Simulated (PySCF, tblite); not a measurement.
**C₄H₆BCl₂Ga: geometry, infrared bands and NMR shifts**

Wanted: the infrared bands and NMR shifts of C₄H₆BCl₂Ga (`[CH3][Ga]([CH3])[C]#CB(Cl)Cl`), by calculation.

Computed with tblite 0.8.0 and PySCF 2.14.0, with density-fitted response routines of our own, on a single molecule in the gas phase. Atoms count from 0, in the outputs and in this text.

## 1. Starting geometry

14 atoms, charge 0, multiplicity 1; geometry from: force field or distance geometry start.

Bonds of the start (Å): C0–Ga1 2.05, Ga1–C2 1.97, Ga1–C3 2.17, C3–C4 1.21, C4–B5 1.55, B5–Cl6 1.84, B5–Cl7 1.87, C0–H8 1.10, C0–H9 1.11, C0–H10 1.09, C2–H11 1.13, C2–H12 1.08, C2–H13 1.10.

## 2. Relaxing the molecule with GFN2-xTB

Job settings and geometry (Å):

```
{"job": {"kind": "relax", "xc": "GFN2-xTB", "basis": "xTB"}, "charge": 0, "multiplicity": 1}
C     -1.141100     2.384900    -0.248900
Ga    -1.157500     0.381700    -0.689600
C     -2.209500    -1.106600     0.068300
C      0.834400    -0.396900    -0.307400
C      1.943600    -0.834300    -0.085200
B      3.369800    -1.368300     0.191200
Cl     3.852500    -1.850200     1.903700
Cl     4.791300    -0.861300    -0.906600
H     -1.932600     3.061200    -0.608700
H     -1.115100     2.272100     0.858500
H     -0.162700     2.577500    -0.692000
H     -3.294900    -0.930400     0.308600
H     -2.122300    -1.816700    -0.743100
H     -1.656600    -1.513200     0.929100
```

Launch:

```bash
$ OMP_NUM_THREADS=1 python probes_run.py task.json out
```

One launch serves the whole session: the jobs run in the order shown.

What it wrote:

```text
step      E/eV     max force
  0    -627.83665    2.243
  1    -628.01656    3.158
  2    -628.32797    1.694
  3    -628.50681    1.086
  4    -628.57054    0.758
  5    -628.64398    0.480
  6    -628.67245    0.561
  7    -628.72186    0.686
  8    -628.75184    0.638
  9    -628.79141    0.434
 10    -628.81241    0.282
 11    -628.82510    0.305
 12    -628.83204    0.294
 13    -628.84034    0.215
 14    -628.84877    0.218
 15    -628.85460    0.254
 16    -628.85895    0.312
 17    -628.86463    0.324
 18    -628.87242    0.290
 19    -628.88125    0.256
 20    -628.88887    0.249
 21    -628.89467    0.231
 22    -628.89931    0.200
 23    -628.90337    0.155
 24    -628.90619    0.122
 25    -628.90797    0.114
 26    -628.90958    0.122
 27    -628.91123    0.126
 28    -628.91286    0.131
 29    -628.91447    0.103
 30    -628.91615    0.116
 31    -628.91798    0.119
 32    -628.91964    0.125
 33    -628.92078    0.106
 34    -628.92146    0.072
 35    -628.92201    0.069
 36    -628.92258    0.068
 37    -628.92338    0.108
 38    -628.92468    0.130
 39    -628.92657    0.126
 40    -628.92848    0.120
 41    -628.92980    0.121
 42    -628.93074    0.110
 43    -628.93185    0.121
 44    -628.93364    0.112
 45    -628.93564    0.109
 46    -628.93691    0.101
 47    -628.93787    0.085
 48    -628.93886    0.107
 49    -628.94036    0.119
 50    -628.94214    0.108
 51    -628.94363    0.097
 52    -628.94468    0.102
 53    -628.94567    0.092
 54    -628.94672    0.108
 55    -628.94756    0.090
 56    -628.94798    0.045
 57    -628.94814    0.036
 58    -628.94823    0.034
 59    -628.94834    0.033
 60    -628.94853    0.041
 61    -628.94867    0.034
 62    -628.94876    0.020
 63    -628.94884    0.022
 64    -628.94892    0.029
 65    -628.94902    0.030
 66    -628.94911    0.025
 67    -628.94917    0.023
 68    -628.94924    0.023
 69    -628.94933    0.033
 70    -628.94947    0.045
 71    -628.94965    0.042
 72    -628.94977    0.026
 73    -628.94982    0.013
 74    -628.94983    0.011
 75    -628.94985    0.012
 76    -628.94987    0.018
 77    -628.94992    0.022
 78    -628.94999    0.021
 79    -628.95009    0.022
 80    -628.95017    0.023
 81    -628.95023    0.019
 82    -628.95028    0.016
 83    -628.95034    0.016
 84    -628.95040    0.016
 85    -628.95044    0.012
 86    -628.95047    0.014
 87    -628.95050    0.014
 88    -628.95055    0.015
 89    -628.95063    0.024
 90    -628.95071    0.030
 91    -628.95078    0.024
 92    -628.95082    0.011
 93    -628.95083    0.008
```

The steps of the relaxation: (not every step is listed)

| step | energy from step 0 (eV) | largest force (eV/Å) |
| --- | --- | --- |
| 0 | 0.0000 | 2.2435 |
| 1 | -0.1799 | 3.1577 |
| 2 | -0.4913 | 1.6939 |
| 3 | -0.6702 | 1.0860 |
| 4 | -0.7339 | 0.7582 |
| 5 | -0.8073 | 0.4796 |
| 6 | -0.8358 | 0.5615 |
| 7 | -0.8852 | 0.6863 |
| 8 | -0.9152 | 0.6377 |
| 16 | -1.0223 | 0.3121 |
| 24 | -1.0695 | 0.1225 |
| 32 | -1.0830 | 0.1252 |
| 40 | -1.0918 | 0.1204 |
| 48 | -1.1022 | 0.1065 |
| 56 | -1.1113 | 0.0453 |
| 64 | -1.1123 | 0.0286 |
| 72 | -1.1131 | 0.0256 |
| 80 | -1.1135 | 0.0233 |
| 88 | -1.1139 | 0.0145 |
| 89 | -1.1140 | 0.0244 |
| 90 | -1.1141 | 0.0301 |
| 91 | -1.1141 | 0.0244 |
| 92 | -1.1142 | 0.0114 |
| 93 | -1.1142 | 0.0081 |

Close pairs (by a distance rule), those that changed most:

| bond | before (Å) | after (Å) | change (Å) |
| --- | --- | --- | --- |
| Ga1–C3 | 2.173 | 2.003 | -0.170 |
| B5–Cl7 | 1.866 | 1.727 | -0.140 |
| B5–Cl6 | 1.843 | 1.726 | -0.117 |
| Ga1–C2 | 1.974 | 2.033 | +0.059 |
| C4–B5 | 1.548 | 1.506 | -0.042 |
| C2–H11 | 1.126 | 1.093 | -0.032 |
| C0–H9 | 1.113 | 1.093 | -0.020 |
| C0–Ga1 | 2.051 | 2.034 | -0.017 |

The next job starts from the end point, and lists it.

## 3. Vibrational analysis with GFN2-xTB

Job settings and geometry (Å):

```
{"job": {"kind": "ir", "xc": "GFN2-xTB", "basis": "xTB"}, "charge": 0, "multiplicity": 1}
C     -1.115808     2.338805    -0.227636
Ga    -0.908218     0.322815    -0.056914
C     -2.293989    -1.163984    -0.000026
C      0.983967    -0.320163     0.076365
C      2.133758    -0.724610     0.144533
B      3.551406    -1.225953     0.228378
Cl     4.139031    -1.959389     1.676308
Cl     4.614560    -1.076723    -1.123751
H     -2.048751     2.598635    -0.735405
H     -1.124678     2.813467     0.757342
H     -0.278167     2.758216    -0.791451
H     -3.308797    -0.763492     0.072823
H     -2.230042    -1.780722    -0.900929
H     -2.114948    -1.817375     0.858198
```

What it wrote:

```text
mode    cm-1     km/mol
  1       5.0      0.05
  2       9.6      0.02
  3      34.5      0.08
  4      41.0      0.24
  5      46.0      0.15
  6      99.2      0.48
  7     101.4      2.07
  8     125.7      2.81
  9     170.6     18.99
 10     178.0     12.51
 11     242.1     24.60
 12     304.0      8.21
 13     408.5      1.20
 14     464.7     15.18
 15     465.4     18.35
 16     530.3     67.31
 17     538.3     20.68
 18     583.3      0.20
 19     612.0     45.00
 20     626.8    127.11
 21     663.9    244.88
 22     730.1    134.18
 23    1050.4    366.68
 24    1249.1      1.68
 25    1258.9      1.21
 26    1428.0      1.70
 27    1428.6      0.10
 28    1437.7      1.47
 29    1438.7      0.19
 30    2161.8     44.32
 31    2935.9      4.76
 32    2941.0      1.99
 33    2941.9     22.86
 34    2943.9     16.09
 35    2947.9     16.50
 36    2948.7     57.99
```

Which atoms move in the most intense modes:

| cm⁻¹ | km/mol | atoms |
| --- | --- | --- |
| 530 | 67.3 | C2 30 %, C0 29 %, Ga1 26 % |
| 612 | 45.0 | H11 23 %, H10 20 %, H8 18 %, H13 15 % |
| 627 | 127.1 | H9 25 %, H12 22 %, H13 12 % |
| 664 | 244.9 | H11 24 %, H8 21 %, H10 16 % |
| 730 | 134.2 | B5 85 % |
| 1050 | 366.7 | B5 72 %, C3 18 % |
| 2162 | 44.3 | C4 54 %, C3 46 % |
| 2949 | 58.0 | H13 25 %, H10 23 %, H8 20 %, H11 19 % |

## 4. NMR shieldings: PBE0/pcSseg-1

Same as in step 3 but for these lines:

```diff
@@ -1,2 +1,2 @@
-{"job": {"kind": "ir", "xc": "GFN2-xTB", "basis": "xTB"}, "charge": 0, "multiplicity": 1}
+{"job": {"kind": "nmr", "xc": "PBE0", "basis": "pcSseg-1"}, "charge": 0, "multiplicity": 1}
 C     -1.115808     2.338805    -0.227636
```

With the program's defaults for keys left out, this is: GIAO PBE0/pcSseg-1 NMR shielding, non-relativistic, gas phase.

What it wrote:

```text
coarse grid: 60784 points
cycle   1  E = -3024.9963634044  dE =  1.284e-01  |g| = 1.106e+00  |ddm| = 3.878e+00
cycle   2  E = -3024.9052941286  dE =  9.107e-02  |g| = 1.336e+00  |ddm| = 1.735e+00
cycle   3  E = -3025.1427836362  dE = -2.375e-01  |g| = 7.369e-02  |ddm| = 1.082e+00
cycle   4  E = -3025.1433061301  dE = -5.225e-04  |g| = 3.140e-02  |ddm| = 8.062e-02
cycle   5  E = -3025.1434786716  dE = -1.725e-04  |g| = 1.565e-02  |ddm| = 3.383e-02
cycle   6  E = -3025.1435381481  dE = -5.948e-05  |g| = 3.905e-03  |ddm| = 1.258e-02
cycle   7  E = -3025.1435417532  dE = -3.605e-06  |g| = 1.103e-03  |ddm| = 3.717e-03
final grid: 125056 points
cycle   8  E = -3025.1435209799  dE =  2.222e-07  |g| = 1.447e-03  |ddm| = 2.392e-03
cycle   9  E = -3025.1435200959  dE =  8.840e-07  |g| = 2.324e-03  |ddm| = 3.160e-03
cycle  10  E = -3025.1435214500  dE = -1.354e-06  |g| = 5.842e-04  |ddm| = 1.995e-03
cycle  11  E = -3025.1435215380  dE = -8.793e-08  |g| = 4.761e-05  |ddm| = 4.221e-04
cycle  12  E = -3025.1435215384  dE = -4.547e-10  |g| = 5.760e-06  |ddm| = 4.588e-05
converged SCF energy = -3025.1435215384

GIAO shielding tensors (ppm)
atom      isotropic    diamagn.    paramagn.     s11        s22        s33       span
  0 C      183.029     253.178     -70.148    165.740    186.587    196.761     31.021
  1 Ga    1195.526    2638.529   -1443.003    827.695   1318.077   1440.806    613.112
  2 C      182.854     253.003     -70.149    164.764    188.198    195.600     30.837
  3 C       37.166     272.874    -235.708    -58.348    -26.836    196.683    255.030
  4 C       63.881     263.680    -199.799    -33.945    -29.912    255.499    289.443
  5 B       59.699     194.840    -135.141     40.136     41.908     97.053     56.917
  6 Cl     671.406    1146.165    -474.759    358.780    759.223    896.215    537.435
  7 Cl     670.973    1146.179    -475.205    358.040    759.077    895.803    537.764
  8 H       30.964      28.902       2.062     26.149     28.368     38.376     12.228
  9 H       31.192      29.667       1.525     26.995     27.902     38.680     11.685
 10 H       30.846      30.848      -0.003     25.755     28.993     37.789     12.034
 11 H       30.919      28.833       2.086     25.972     28.468     38.318     12.347
 12 H       31.122      30.138       0.984     26.687     28.307     38.371     11.684
 13 H       30.998      30.538       0.460     26.176     28.703     38.115     11.940
```

Wall time 44 s (1 thread of Arm Neoverse V2, shared host); peak memory 1 GiB.

Shifts follow as δ = σ(reference) − σ, with reference shieldings (ppm) from runs at the same level and on the same kind of geometry: 1H TMS 31.72, 13C TMS 186.9, 11B BF3·OEt2 100.1, 35Cl HCl 950. The references are single molecules in the gas phase. Atoms listed in one row are averaged.

| atoms | environment | σ (ppm) | δ (ppm) |
| --- | --- | --- | --- |
| C3 | alkyne carbon | 37.2 | 149.8 |
| C4 | alkyne carbon | 63.9 | 123.0 |
| C0, C2 | methyl carbon bonded to Ga | 182.9 | 4.0 |
| H8, H9, H10, H11, H12, H13 | hydrogen on a methyl carbon bonded to Ga | 31.01 | 0.71 |
| Ga1 | Ga bonded to 3 C | 1196 | – |
| B5 | boron bonded to C, 2 Cl | 59.7 | 40.4 |
| Cl6, Cl7 | chlorine bonded to B | 671 | 279 |

Charges from the same density, by scheme (e):

| atoms | Mulliken | IAO | Hirshfeld | ESP fit |
| --- | --- | --- | --- | --- |
| C0, C2 | -0.67 | -0.71 | -0.24 | -0.86 |
| Ga1 | 0.97 | 0.84 | 0.54 | 1.03 |
| C3 | -0.36 | -0.25 | -0.17 | -0.50 |
| C4 | -0.26 | -0.16 | -0.15 | -0.01 |
| B5 | 0.47 | 0.11 | 0.15 | 0.26 |
| Cl6, Cl7 | -0.17 | -0.03 | -0.06 | -0.11 |

Mayer bond orders: C0–Ga1 0.92, Ga1–C2 0.92, Ga1–C3 0.67, C3–C4 2.63, C4–B5 1.09, B5–Cl6 1.13, B5–Cl7 1.13.

The fields below are evaluated on a grid from the run's orbitals.

Frontier orbitals at PBE0/pcSseg-1, with the share of their density that lies nearest to each atom:

| orbital | energy (eV) | lies on |
| --- | --- | --- |
| HOMO | -7.93 | C4 25 %; C3 20 %; C0, C2 about 13 % each |
| LUMO | -2.15 | B5 31 %; C3 22 %; Ga1 15 % |

ELF in a plane through or near 8 of the atoms.

Values, 10 rows by 14 columns:
```
0.00 0.00 0.00 0.00 0.00 0.00 0.00 0.00 0.00 0.00 0.00 0.00 0.00 0.00
0.00 0.00 0.00 0.00 0.00 0.00 0.00 0.00 0.03 0.01 0.00 0.00 0.00 0.00
0.00 0.00 0.00 0.00 0.00 0.00 0.00 0.72 0.97 0.22 0.17 0.00 0.00 0.00
0.00 0.02 0.30 0.14 0.02 0.21 0.05 0.16 0.72 0.92 0.98 0.01 0.00 0.00
0.00 0.07 0.35 0.59 0.75 0.79 0.68 0.21 0.28 0.42 0.23 0.00 0.00 0.00
0.00 0.01 0.10 0.07 0.94 0.64 0.19 0.19 0.69 0.20 0.00 0.00 0.00 0.00
0.00 0.03 0.21 0.20 0.21 0.51 0.33 0.19 0.84 0.88 0.98 0.01 0.00 0.00
0.00 0.00 0.04 0.02 0.00 0.02 0.00 0.10 0.69 0.78 0.96 0.01 0.00 0.00
0.00 0.00 0.00 0.00 0.00 0.00 0.00 0.02 0.12 0.08 0.01 0.00 0.00 0.00
0.00 0.00 0.00 0.00 0.00 0.00 0.00 0.00 0.00 0.00 0.00 0.00 0.00 0.00
```
The map spans 14.5 Å across and 10.3 Å up, centred on the molecule. Atoms in the plane (x, y in Å): C0 (1.8, 1.8), Ga1 (1.0, 0.0), C2 (1.8, -1.9), C3 (-1.0, 0.0), C4 (-2.3, 0.0), B5 (-3.8, 0.0), H8 (2.8, 1.8), H11 (2.9, -1.8).

log10 of the density (e/Å³) in the same plane.

Ten even steps from '0' (-4.0) to '9' (2.1):
```
0000000000000000000000000000
0000000000000000110000000000
0000000000000012222100000000
0000000000000123443321000000
0000111000001245554432100000
0012232222222246666543100000
0123333333333345686653200000
0134454444444445666643100000
0234555556666556665432100000
0234566767777669854321000000
0234566667777669854321000000
0234455555665556665432100000
0123444444444445666643100000
0012333323333345696653200000
0001222212222245666543100000
0000010000000234554432100000
0000000000000123333321000000
0000000000000012222100000000
0000000000000000110000000000
0010000000000000000000000000
```
The map spans 14.5 Å across and 10.3 Å up, centred on the molecule. Atoms in the plane (x, y in Å): C0 (1.8, 1.8), Ga1 (1.0, 0.0), C2 (1.8, -1.9), C3 (-1.0, 0.0), C4 (-2.3, 0.0), B5 (-3.8, 0.0), H8 (2.8, 1.8), H11 (2.9, -1.8).

On the surface of density 0.002 e/bohr³ the electrostatic potential runs from -0.68 V near C4 to 2.48 V near Ga1.

## 5. Results

| quantity | value |
| --- | --- |
| strongest single infrared mode (GFN2-xTB) | 1050 cm⁻¹, 367 km/mol |
| zero-point energy (GFN2-xTB) | 51.6 kcal/mol |
| 13C shifts against TMS (PBE0/pcSseg-1, means over atoms taken as alike) | 149.8, 123.0, 4.0 ppm |
| 1H shifts against TMS (PBE0/pcSseg-1, means over atoms taken as alike) | 0.71 ppm |
| 11B shifts against BF3·OEt2 (PBE0/pcSseg-1) | 40.4 ppm |
| 35Cl shifts against HCl (PBE0/pcSseg-1, means over atoms taken as alike) | 279 ppm |
| shieldings of Ga (PBE0/pcSseg-1) | Ga1 1195.5 ppm |
| surface potential, least and greatest | -0.68 V and 2.48 V |

What this shows: Over 93 steps the energy fell by 1.114 eV; of the close pairs, Ga1–C3 changed most, 2.173 to 2.003 Å. No mode is imaginary among the 36: a minimum at this level. The strongest single mode, at 1050 cm⁻¹, moves mainly B5. GFN2-xTB is a fitted tight-binding method: band positions and strengths are rough. Its intensities can rank the bands wrongly. At PBE0/pcSseg-1: Shielding is most anisotropic at Ga1 (span 613 ppm, paramagnetic term -1443 ppm). By nearest atom (PBE0/pcSseg-1), the HOMO sits on C4 25 %; C3 20 % and the LUMO on B5 31 %; C3 22 %. Spin-orbit coupling is left out, which matters for shieldings and couplings at and beside the heavy atoms.
